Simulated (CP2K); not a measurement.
# AsF3 (SMILES F[As](F)F) at GFN1-xTB

What is the vertical singlet–triplet gap of AsF3 at GFN1-xTB? 

Program for the calculation: CP2K 2026.2.

6 further runs of the same task are left out: 4 that didn't finish, 2 set aside as unsound or not needed.

**1. The structure to begin with**

AsF3 has 4 atoms, charge 0, and is taken as a singlet. SMILES: `F[As](F)F`. The coordinates come from a PBE0-D4/def2-TZVP relaxation.

Bond lengths: F1–As2 1.715 Å, As2–F3 1.715 Å, As2–F4 1.715 Å. Angles: F1–As2–F3 95.9°, F1–As2–F4 95.9°, F3–As2–F4 95.9°.

**2. A single-point energy at GFN1-xTB**

qs.inp reads:

```
&GLOBAL
  PROJECT_NAME qs
  RUN_TYPE ENERGY
  PRINT_LEVEL MEDIUM
&END

&FORCE_EVAL
  METHOD QS
  &DFT
    CHARGE 0
    MULTIPLICITY 1
    # Quickstep
    &QS
      METHOD XTB
      EPS_DEFAULT 1.0E-10
      &XTB
        GFN_TYPE 1
        CHECK_ATOMIC_CHARGES F
      &END
    &END
    # cluster boundary conditions
    &POISSON
      PERIODIC NONE
      POISSON_SOLVER ANALYTIC
    &END
    &SCF
      SCF_GUESS ATOMIC
      EPS_SCF 1.0E-07
      MAX_SCF 40
      &OT ON
        MINIMIZER CG
        PRECONDITIONER FULL_SINGLE_INVERSE
      &END
      &OUTER_SCF
        EPS_SCF 1.0E-07
        MAX_SCF 10
      &END
    &END
    # extra output
    &PRINT
      &MOMENTS
        PERIODIC F
        REFERENCE COM
        MAX_MOMENT 1
      &END
      &MO_CUBES
        NLUMO 3
        NHOMO -1
        WRITE_CUBE F
      &END
      &HIRSHFELD OFF
      &END
    &END
  &END
  # atoms, cell and kinds
  &SUBSYS
    &CELL
      ABC [angstrom] 9.7 9.8 10.5
      PERIODIC NONE
    &END
    &COORD
      F      4.033120     5.264765     6.493465
      As     4.017040     4.411935     5.005185
      F      5.682960     4.003245     5.018075
      F      4.182830     5.796755     4.006535
    &END
  &END
&END
```

Run with:

```sh
$ OMP_NUM_THREADS=1 cp2k.psmp -i qs.inp -o qs.out
```

The program printed:

```text
CP2K| version string:                                       CP2K version 2026.2
[...]
 GLOBAL| Method name                                                        CP2K
[...]
 GLOBAL| Run type                                                         ENERGY
[...]
                             - Atoms:                                          4
[...]
                             - Spherical basis functions:                     21
[...]
 Number of electrons:                                                         26
[...]
     1 OT CG       0.80E-01    0.0     0.60922649       -16.7075135720 -1.67E+01
[...]
    17 OT CG       0.96E-01    0.0     0.00000008       -17.8579587607 -3.06E-13
  *** SCF run converged in    17 steps ***
[...]
 TB_DIPOLE| Moment [Debye]         -1.11829437      -1.10694013      -0.30416218
 TB_DIPOLE| Derivative [a.u.]       0.00000000       0.00000000       0.00000000
[...]
 ENERGY| Total FORCE_EVAL ( QS ) energy [hartree]            -17.857958760650519
[...]
```

Run time: 0.5 s. Hardware: 1 thread of Arm Neoverse V1, shared host.

**3. The triplet, same level**

gas.inp reads:

```
&GLOBAL
 PROJECT gas
 RUN_TYPE ENERGY
 PRINT_LEVEL MEDIUM
&END GLOBAL
&FORCE_EVAL
 METHOD Quickstep
 &DFT
  CHARGE 0
  MULTIPLICITY 3
  UKS T
  # Quickstep
  &QS
   METHOD XTB
   EPS_DEFAULT 1.0E-10
   &XTB
    GFN_TYPE 1
    CHECK_ATOMIC_CHARGES F
   &END XTB
  &END QS
  &POISSON
   PERIODIC NONE
   POISSON_SOLVER ANALYTIC
  &END POISSON
  # SCF settings
  &SCF
   SCF_GUESS ATOMIC
   EPS_SCF 1.0E-07
   MAX_SCF 40
   &OT ON
    MINIMIZER CG
    PRECONDITIONER FULL_SINGLE_INVERSE
   &END OT
   &OUTER_SCF
    EPS_SCF 1.0E-07
    MAX_SCF 10
   &END OUTER_SCF
  &END SCF
  &PRINT
   &MOMENTS
    PERIODIC F
    REFERENCE COM
    MAX_MOMENT 1
   &END MOMENTS
   &MO_CUBES
    NLUMO 3
    NHOMO -1
    WRITE_CUBE F
   &END MO_CUBES
   &HIRSHFELD OFF
   &END HIRSHFELD
  &END PRINT
 &END DFT
 &SUBSYS
  &CELL
   ABC [angstrom] 9.7 9.8 10.5
   PERIODIC NONE
  &END CELL
  &COORD
   F      4.033120     5.264765     6.493465
   As     4.017040     4.411935     5.005185
   F      5.682960     4.003245     5.018075
   F      4.182830     5.796755     4.006535
  &END COORD
 &END SUBSYS
&END FORCE_EVAL
```

Run with:

```sh
$ OMP_NUM_THREADS=1 cp2k.psmp -i gas.inp > gas.out 2>&1
```

The program printed:

```text
CP2K| version string:                                       CP2K version 2026.2
[...]
 GLOBAL| Method name                                                        CP2K
[...]
 GLOBAL| Run type                                                         ENERGY
[...]
                             - Atoms:                                          4
[...]
                             - Spherical basis functions:                     21
[...]
 Number of electrons:                                                         14
[...]
     1 OT CG       0.80E-01    0.0     0.23794118       -16.7343414624 -1.67E+01
[...]
    25 OT CG       0.11E+00    0.0     0.00000008       -17.5996745224 -4.19E-13
  *** SCF run converged in    25 steps ***
[...]
 TB_DIPOLE| Moment [Debye]         -0.86188923      -0.90597355      -0.32334944
 TB_DIPOLE| Derivative [a.u.]       0.00000000       0.00000000       0.00000000
[...]
 ENERGY| Total FORCE_EVAL ( QS ) energy [hartree]            -17.599674522399791
[...]
```

Wall time 1.5 s (1 thread of Arm Neoverse V1, shared host).

**4. Results**

At GFN1-xTB:

| quantity | value |
| --- | --- |
| singlet: total energy | -17.85796 Eh |
| singlet: dipole moment (from atomic charges alone) | 1.60 D |
| singlet: HOMO energy | -15.54 eV |
| singlet: dispersion energy | -1.74 kJ/mol |
| triplet: total energy | -17.59967 Eh |
| triplet: dipole moment (from atomic charges alone) | 1.29 D |
| triplet: HOMO energy (highest over α and β) | -8.03 eV |
| triplet: dispersion energy | -1.74 kJ/mol |
| vertical energy of the triplet above the singlet | 7.028 eV |

In words: The method runs without spin polarisation, so open shells lack the exchange term that lowers high spin: such gaps come out too high and can have the wrong sign. At this shape the triplet lies 7.03 eV (162 kcal/mol) above the singlet. The dipole (singlet) comes from point charges on the atoms alone, without atomic dipoles, so it is partial. The dipole (triplet) comes from point charges on the atoms alone, without atomic dipoles, so it is partial.
